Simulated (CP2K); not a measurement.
# r2SCAN/TZV2P-MOLOPT-SCAN-GTH (core potential) run of KLi (Lithium Potassium), part 2 of 2

CP2K 2026.2.

## Step 3: The distorted shape at the same level

File molecule.inp:

```
&FORCE_EVAL
   METHOD Quickstep
   &DFT
      BASIS_SET_FILE_NAME BASIS_MOLOPT_UZH
      POTENTIAL_FILE_NAME POTENTIAL_UZH
      CHARGE 0
      MULTIPLICITY 1
      &QS
         METHOD GPW
         EPS_DEFAULT 1.0E-10
      &END QS
      &MGRID
         CUTOFF 550
         REL_CUTOFF 50
         NGRIDS 4
      &END MGRID
      &POISSON
         PERIODIC NONE
         POISSON_SOLVER MULTIPOLE
      &END POISSON
      # self-consistent field
      &SCF
         SCF_GUESS ATOMIC
         EPS_SCF 1.0E-06
         MAX_SCF 80
         ADDED_MOS 5
         &DIAGONALIZATION
            ALGORITHM STANDARD
         &END DIAGONALIZATION
         &MIXING
            METHOD PULAY_MIXING
            ALPHA 0.4
            NBUFFER 4
         &END MIXING
      &END SCF
      # exchange and correlation
      &XC
         &XC_FUNCTIONAL
            &MGGA_X_R2SCAN
            &END MGGA_X_R2SCAN
            &MGGA_C_R2SCAN
            &END MGGA_C_R2SCAN
         &END XC_FUNCTIONAL
      &END XC
      &PRINT
         &MOMENTS
            PERIODIC F
            REFERENCE COM
            MAX_MOMENT 1
         &END MOMENTS
         &MO ON
            ENERGIES T
            OCCUPATION_NUMBERS T
            NDIGITS 6
            &EACH
               QS_SCF 0
            &END EACH
            ADD_LAST NUMERIC
         &END MO
         &HIRSHFELD OFF
         &END HIRSHFELD
      &END PRINT
   &END DFT
   &SUBSYS
      &CELL
         ABC [angstrom] 9.4 9.4 13.7
         PERIODIC NONE
      &END CELL
      &COORD
         Li     0.000000     0.000000    -0.981000
         K      0.000000     0.000000     3.270000
      &END COORD
      &TOPOLOGY
         &CENTER_COORDINATES
         &END CENTER_COORDINATES
      &END TOPOLOGY
      &KIND Li
         BASIS_SET TZV2P-MOLOPT-SCAN-GTH-q3
         POTENTIAL GTH-SCAN-q3
      &END KIND
      &KIND K
         BASIS_SET TZV2P-MOLOPT-SCAN-GTH-q9
         POTENTIAL GTH-SCAN-q9
      &END KIND
   &END SUBSYS
&END FORCE_EVAL

&GLOBAL
   PROJECT_NAME molecule
   RUN_TYPE ENERGY
   PRINT_LEVEL MEDIUM
&END GLOBAL
```

Started as:

```console
$ OMP_NUM_THREADS=1 cp2k.psmp -i molecule.inp -o molecule.out
```

Log:

```text
CP2K| version string:                                       CP2K version 2026.2
 CP2K| Input file name                                              molecule.inp

 GLOBAL| Basis set file name                                    BASIS_MOLOPT_UZH
 GLOBAL| Potential file name                                       POTENTIAL_UZH
 GLOBAL| Coordinate file name                                      __STD_INPUT__
 GLOBAL| Method name                                                        CP2K
 GLOBAL| Project name                                                   molecule
 GLOBAL| Run type                                                         ENERGY
 GLOBAL| FFT library                                                       FFTW3
 GLOBAL| Diagonalization library                                       ScaLAPACK
 GLOBAL| Global print level                                               MEDIUM
 GLOBAL| Total number of message passing processes                             1
 GLOBAL| Number of threads for this process                                    1
 GLOBAL| CPU model name                                                  UNKNOWN

 CELL| Volume [angstrom^3]:                                          1210.532000
 CELL| Vector a [angstrom]:       9.400     0.000     0.000   |a| =     9.400000
 CELL| Vector b [angstrom]:       0.000     9.400     0.000   |b| =     9.400000
 CELL| Vector c [angstrom]:       0.000     0.000    13.700   |c| =    13.700000
 CELL| Angle (b,c), alpha [degree]:                                    90.000000
 CELL| Angle (a,c), beta  [degree]:                                    90.000000
 CELL| Angle (a,b), gamma [degree]:                                    90.000000
 CELL| Numerically orthorhombic:                                             YES
 CELL| Periodicity                                                          NONE

 GENERATE|  Preliminary Number of Bonds generated:                             0
 GENERATE|  Achieved consistency in connectivity generation.

 PW_GRID| Information for grid number                                          1
 PW_GRID| Cutoff [a.u.]                                                     17.0
 PW_GRID| spherical cutoff:                                                   NO
 PW_GRID|   Bounds   1              0      49                Points:          50
 PW_GRID|   Bounds   2              0      49                Points:          50
 PW_GRID|   Bounds   3              0      49                Points:          50
 PW_GRID| Volume element (a.u.^3)  0.6535E-01     Volume (a.u.^3)      8169.0750
 PW_GRID| Grid span                                                    HALFSPACE

 DFT| Spin restricted Kohn-Sham (RKS) calculation                            RKS
 DFT| Multiplicity                                                             1
 DFT| Number of spin states                                                    1
 DFT| Charge                                                                   0
 DFT| Self-interaction correction (SIC)                                       NO
 DFT| Cutoffs: density                                              1.000000E-10
 DFT|          gradient                                             1.000000E-10
 DFT|          tau                                                  1.000000E-10
 DFT|          cutoff_smoothing_range                               0.000000E+00
 DFT| XC density smoothing                                                  NONE
 DFT| XC derivatives                                                          PW

 FUNCTIONAL| MGGA_X_R2SCAN:
 FUNCTIONAL| {scale=1.000, spin-unpolarized}
 FUNCTIONAL| MGGA_C_R2SCAN:
 FUNCTIONAL| {scale=1.000, spin-unpolarized}

 QS| Method:                                                                 GPW
 QS| Density plane wave grid type                        NON-SPHERICAL FULLSPACE
 QS| Number of grid levels:                                                    4
 QS| Density cutoff [a.u.]:                                                275.0
 QS| Multi grid cutoff [a.u.]: 1) grid level                               275.0
 QS|                           2) grid level                                91.7
 QS|                           3) grid level                                30.6
 QS|                           4) grid level                                10.2
 QS| Grid level progression factor:                                          3.0
 QS| Relative density cutoff [a.u.]:                                        25.0
 QS| Interaction thresholds: eps_pgf_orb:                                1.0E-05
 QS|                         eps_filter_matrix:                          0.0E+00
 QS|                         eps_core_charge:                            1.0E-12
 QS|                         eps_rho_gspace:                             1.0E-10
 QS|                         eps_rho_rspace:                             1.0E-10
 QS|                         eps_gvg_rspace:                             1.0E-05
 QS|                         eps_ppl:                                    1.0E-02
 QS|                         eps_ppnl:                                   1.0E-07

 ATOMIC KIND INFORMATION

  1. Atomic kind: Li                                    Number of atoms:       1

     Orbital Basis Set                                  TZV2P-MOLOPT-SCAN-GTH-q3

[... 110 lines left out ...]
  Step     Update method      Time    Convergence         Total energy    Change
[... 1 line left out ...]
  Decoupling Energy:                                               0.0000213863
[... 1 line left out ...]
  Decoupling Energy:                                               0.0000413973
[... 1 line left out ...]
  Decoupling Energy:                                               0.0000770405
[... 1 line left out ...]
  Decoupling Energy:                                               0.0000830462
[... 1 line left out ...]
  Decoupling Energy:                                               0.0000807574
[... 1 line left out ...]
  Decoupling Energy:                                               0.0000823844
[... 1 line left out ...]
  Decoupling Energy:                                               0.0000825565
[... 1 line left out ...]
  Decoupling Energy:                                               0.0000823458
[... 1 line left out ...]
  Decoupling Energy:                                               0.0000826253
[... 1 line left out ...]
  Decoupling Energy:                                               0.0000824317
[... 1 line left out ...]
  Decoupling Energy:                                               0.0000824564
[... 1 line left out ...]
  Decoupling Energy:                                               0.0000823189
[... 1 line left out ...]
  Decoupling Energy:                                               0.0000823193
[... 1 line left out ...]
  Decoupling Energy:                                               0.0000822867
[... 1 line left out ...]
  Decoupling Energy:                                               0.0000822255
[... 1 line left out ...]
  Decoupling Energy:                                               0.0000822110
[... 1 line left out ...]
  Decoupling Energy:                                               0.0000822236
[... 1 line left out ...]
  Decoupling Energy:                                               0.0000822360
[... 1 line left out ...]
  Decoupling Energy:                                               0.0000822325
[... 1 line left out ...]
  Decoupling Energy:                                               0.0000822311
[... 1 line left out ...]
  Decoupling Energy:                                               0.0000822320
[... 1 line left out ...]
  Decoupling Energy:                                               0.0000822325
[... 1 line left out ...]
  Decoupling Energy:                                               0.0000822321
[... 2 lines left out ...]
  *** SCF run converged in    23 steps ***

  Electronic density on regular grids:        -11.9999999999        0.0000000001
  Core density on regular grids:               11.9999999990       -0.0000000010
  Total charge density on r-space grids:       -0.0000000009
  Total charge density g-space grids:          -0.0000000009

  Overlap energy of the core charge distribution:               0.00000000000000
  Self energy of the core charge distribution:                -66.11337399118888
  Core Hamiltonian energy:                                     14.11721169264239
  Hartree energy:                                              22.42985112621388
  Exchange-correlation energy:                                 -6.08473046704847

  Total energy:                                               -35.65104163938107

 MO| EIGENVALUES AND OCCUPATION NUMBERS
 MO|
 MO|  Index      Eigenvalue [a.u.]        Eigenvalue [eV]             Occupation
 MO|      1              -1.921655             -52.290899               2.000000
 MO|      2              -1.348701             -36.700018               2.000000
 MO|      3              -0.714429             -19.440608               2.000000
[... 7 lines of this table left out ...]
 MO|     11               0.021003               0.571515               0.000000
 MO| Sum:                                                              12.000000
 MO| E(Fermi):           -0.090692 a.u.         -2.467866 eV
 MO| Band gap:            0.031945 a.u.          0.869259 eV

 !-----------------------------------------------------------------------------!
                     Mulliken Population Analysis

 #  Atom  Element  Kind  Atomic population                           Net charge
       1     Li       1          3.110568                             -0.110568
       2     K        2          8.889432                              0.110568
 # Total charge                             12.000000                  0.000000

 !-----------------------------------------------------------------------------!

 ELECTRIC/MAGNETIC MOMENTS
  Reference Point [Bohr]              8.88171282      8.88171282     15.75012770
  Charges
    Electronic=    -12.00000000    Core=    12.00000000    Total=     0.00000000
  Dipoles are based on the traditional operator.
  Dipole moment [Debye]
    X= -0.2513071E-08 Y= -0.2513101E-08 Z=  0.3765789E+01  Total=      3.7657891

 ENERGY| Total FORCE_EVAL ( QS ) energy [hartree]            -35.651041639381070

 MEMORY| Estimated peak process memory [MiB]                                2052

 -------------------------------------------------------------------------------
 ----                             MULTIGRID INFO                            ----
 -------------------------------------------------------------------------------
 count for grid        1:           7982          cutoff [a.u.]          275.00
 count for grid        2:          12556          cutoff [a.u.]           91.67
 count for grid        3:           6157          cutoff [a.u.]           30.56
 count for grid        4:           5427          cutoff [a.u.]           10.19
 total gridlevel count  :          32122

 -------------------------------------------------------------------------------
 -                                                                             -
 -                                T I M I N G                                  -
 -                                                                             -
 -------------------------------------------------------------------------------
 SUBROUTINE                       CALLS  ASD         SELF TIME        TOTAL TIME
                                MAXIMUM       AVERAGE  MAXIMUM  AVERAGE  MAXIMUM
 CP2K                                 1  1.0    0.181    0.181   99.098   99.098
 qs_energies                          1  2.0    0.000    0.000   98.119   98.119
 scf_env_do_scf                       1  3.0    0.000    0.000   96.716   96.716
 scf_env_do_scf_inner_loop           23  4.0    0.002    0.002   96.716   96.716
 qs_ks_update_qs_env                 23  5.0    0.000    0.000   75.985   75.985
 rebuild_ks_matrix                   23  6.0    0.000    0.000   75.983   75.983
 qs_ks_build_kohn_sham_matrix        23  7.0    0.003    0.003   75.983   75.983
 qs_vxc_create                       23  8.0    0.000    0.000   61.570   61.570
 xc_vxc_pw_create                    23  9.0    0.407    0.407   61.570   61.570
 fft_wrap_pw1pw2                    631  9.8    0.010    0.010   52.751   52.751
 fft_wrap_pw1pw2_280                349 11.1    4.882    4.882   50.486   50.486
 xc_rho_set_and_dset_create          23 10.0    0.290    0.290   45.413   45.413
 xc_functional_eval                  46 11.0    0.000    0.000   36.325   36.325
 libxc_lda_eval                      46 12.0   36.324   36.324   36.325   36.325
 fft3d_s                            632 11.8   28.597   28.597   28.605   28.605
 -------------------------------------------------------------------------------

 -------------------------------------------------------------------------------
```

Run time: 99 s. Hardware: 1 thread of Arm Neoverse V1, shared host; peak memory 2.1 GiB.

## Step 4: Outcome

The summary covers parts 1 to 2.

At r2SCAN/TZV2P-MOLOPT-SCAN-GTH (core potential):

| quantity | value |
| --- | --- |
| first shape: total energy | -35.65802 Eh |
| first shape: dipole moment | 3.22 D |
| first shape: HOMO energy | -2.61 eV |
| first shape: LUMO energy | -1.27 eV |
| first shape: HOMO–LUMO gap | 1.34 eV |
| distorted shape: total energy | -35.65104 Eh |
| distorted shape: dipole moment | 3.77 D |
| distorted shape: HOMO energy | -2.47 eV |
| distorted shape: LUMO energy | -1.60 eV |
| distorted shape: HOMO–LUMO gap | 0.87 eV |
| energy change with the Li1–K2 bond stretched from 3.270 to 4.251 Å | 0.190 eV |

With the Li1–K2 bond stretched from 3.270 to 4.251 Å the energy rises by 0.19 eV (4.4 kcal/mol). The first shape isn't relaxed at this level, so the change isn't measured from a minimum.
